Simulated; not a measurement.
# CH4SSeSi: rigid scan of one bond angle, by script

A script is to give a rigid scan of one bond angle; the system is CH4SSeSi.

Program: an electronic-structure code through its Python package. Level of theory: r2SCAN+D4/def2-SVP. These are calculated values, not measurements.

### 1 Starting point

Bond lengths: Si1–C2 1.816 Å, C2–S3 1.784 Å, C2–Se4 1.844 Å, Si1–H5 1.536 Å, Si1–H6 1.484 Å, Si1–H7 1.459 Å, S3–H8 1.472 Å. Angles: Si1–C2–S3 120.2°, Si1–C2–Se4 101.6°, S3–C2–Se4 138.1°, C2–Si1–H5 107.7°, C2–Si1–H6 111.4°, C2–Si1–H7 112.9°, H5–Si1–H6 106.0°, H5–Si1–H7 108.2°, H6–Si1–H7 110.3°, C2–S3–H8 90.2°.

The script holds or builds the structure itself.

### 2 The code

ch4ssesi_bend.py

```python
"""Bending curve of CH4SSeSi."""

import warnings

import dft as az
from ase import Atoms

params = {
    "basis": "def2-SVP",
    "functional": "r2scan",
    "vdw": "d4",
    "fmax": 0.02,
}

warnings.simplefilter("ignore", az.DeckWarning)

atoms = Atoms(["Si", "C", "S", "Se", "H", "H", "H", "H"], positions=[
    (0.1457, 0.9749, -0.1487),
    (-0.3494, -0.7698, -0.2321),
    (-0.8615, -1.6285, 1.2455),
    (-0.0577, -1.1541, -2.0117),
    (-0.8102, 1.7762, -1.0453),
    (-0.0227, 1.5214, 1.2211),
    (1.5084, 1.2004, -0.6189),
    (0.5396, -1.9774, 1.5343),
])

# start the scan from a relaxed geometry
first = (
    az.Crystal.molecule_from_ase(atoms).calculation()
    .basis(gaussian=params["basis"])  # atom-centred Gaussian functions
    .functional(params["functional"], dispersion=params["vdw"])
    .relax(force_tolerance=params["fmax"], max_steps=80)  # relax until the tolerances are met
)
atoms.positions = first.run(threads=1).report["positions_ang"]

rows = []
for angle in [85, 95, 105, 115, 125, 140, 160]:
    bent = atoms.copy()
    bent.set_angle(1, 2, 7, angle, indices=[7])
    calculation = (
        az.Crystal.molecule_from_ase(bent).calculation()
        .basis(gaussian=params["basis"])  # atom-centred Gaussian functions
        .functional(params["functional"], dispersion=params["vdw"])
    )
    rows.append((angle, calculation.run(threads=1).report["free_energy_ev"]))
floor = min(e for _, e in rows)
for angle, e in rows:
    print(f"angle C1-S2-H7 = {angle:3d} deg   {1000 * (e - floor):9.1f} meV")
```

### 3 The run

Launch:

```sh
python ch4ssesi_bend.py
```

Standard output:

```text
angle C1-S2-H7 =  85 deg       159.9 meV
angle C1-S2-H7 =  95 deg         0.0 meV
angle C1-S2-H7 = 105 deg        24.6 meV
angle C1-S2-H7 = 115 deg       208.9 meV
angle C1-S2-H7 = 125 deg       526.8 meV
angle C1-S2-H7 = 140 deg      1186.7 meV
angle C1-S2-H7 = 160 deg      2155.6 meV
```

Run time: 3 min. Hardware: 1 thread of Arm Neoverse V1, shared host; peak memory 0.23 GiB.

A comment line of the script is reworded here; the code is as run.

### 4 How the relaxation of run 0 went

The steps of the relaxation:

| step | energy from step 1 (eV) | largest force component (eV/Å) |
| --- | --- | --- |
| 1 | 0.0000 | 2.2497 |
| 2 | -0.5735 | 1.5722 |
| 3 | -0.7437 | 0.5262 |
| 4 | -0.8812 | 1.0591 |
| 5 | -1.0065 | 1.4121 |
| 6 | -1.1840 | 0.6872 |
| 7 | -1.2773 | 0.4656 |
| 8 | -1.3246 | 0.1917 |
| 9 | -1.3286 | 0.0983 |
| 10 | -1.3305 | 0.0529 |
| 11 | -1.3310 | 0.0317 |
| 12 | -1.3313 | 0.0725 |
| 13 | -1.3315 | 0.0487 |
| 14 | -1.3316 | 0.0230 |
| 15 | -1.3316 | 0.0311 |
| 16 | -1.3317 | 0.0068 |

Step 1 is the start. Step 15 was tried and not accepted.

Before: Bond lengths: Si1–C2 1.816 Å, C2–S3 1.784 Å, C2–Se4 1.844 Å, Si1–H5 1.536 Å, Si1–H6 1.484 Å, Si1–H7 1.459 Å, S3–H8 1.472 Å. Angles: Si1–C2–S3 120.2°, Si1–C2–Se4 101.6°, S3–C2–Se4 138.1°, C2–Si1–H5 107.7°, C2–Si1–H6 111.4°, C2–Si1–H7 112.9°, H5–Si1–H6 106.0°, H5–Si1–H7 108.2°, H6–Si1–H7 110.3°, C2–S3–H8 90.2°.

After: Bond lengths: Si1–C2 1.896 Å, C2–S3 1.733 Å, C2–Se4 1.787 Å, Si1–H5 1.489 Å, Si1–H6 1.499 Å, Si1–H7 1.489 Å, S3–H8 1.358 Å. Angles: Si1–C2–S3 121.8°, Si1–C2–Se4 117.0°, S3–C2–Se4 121.2°, C2–Si1–H5 108.8°, C2–Si1–H6 110.1°, C2–Si1–H7 108.8°, H5–Si1–H6 109.3°, H5–Si1–H7 110.5°, H6–Si1–H7 109.3°, C2–S3–H8 98.5°.

Run 0 is this relaxation; the runs after it count from 1.

### 5 What each run gave

The 7 runs, in the order started:

| run | energy from run 2 (eV) | SCF cycles | CPU time (s) |
| --- | --- | --- | --- |
| 1 | 0.1599 | 16 | 5.8 |
| 2 | 0.0000 | 16 | 5.8 |
| 3 | 0.0246 | 16 | 5.8 |
| 4 | 0.2089 | 16 | 5.8 |
| 5 | 0.5268 | 18 | 7.2 |
| 6 | 1.1867 | 16 | 6.6 |
| 7 | 2.1556 | 18 | 8 |

### 6 Outcome

```
                   quantity                    value
              runs compared                        7
angle C1-S2-H7 (as printed)  160 deg      2155.6 meV
```

In words: All 7 runs converged, in 16 to 18 cycles. Run 0: After 14 moves the largest shift is 1.164 Å, of atom 8 (H). So large a move can change the bonding: the results belong to the relaxed structure. The scan is rigid, and the energies are electronic, in a modest basis. The zero is the lowest point of the grid, which needn't be the minimum.
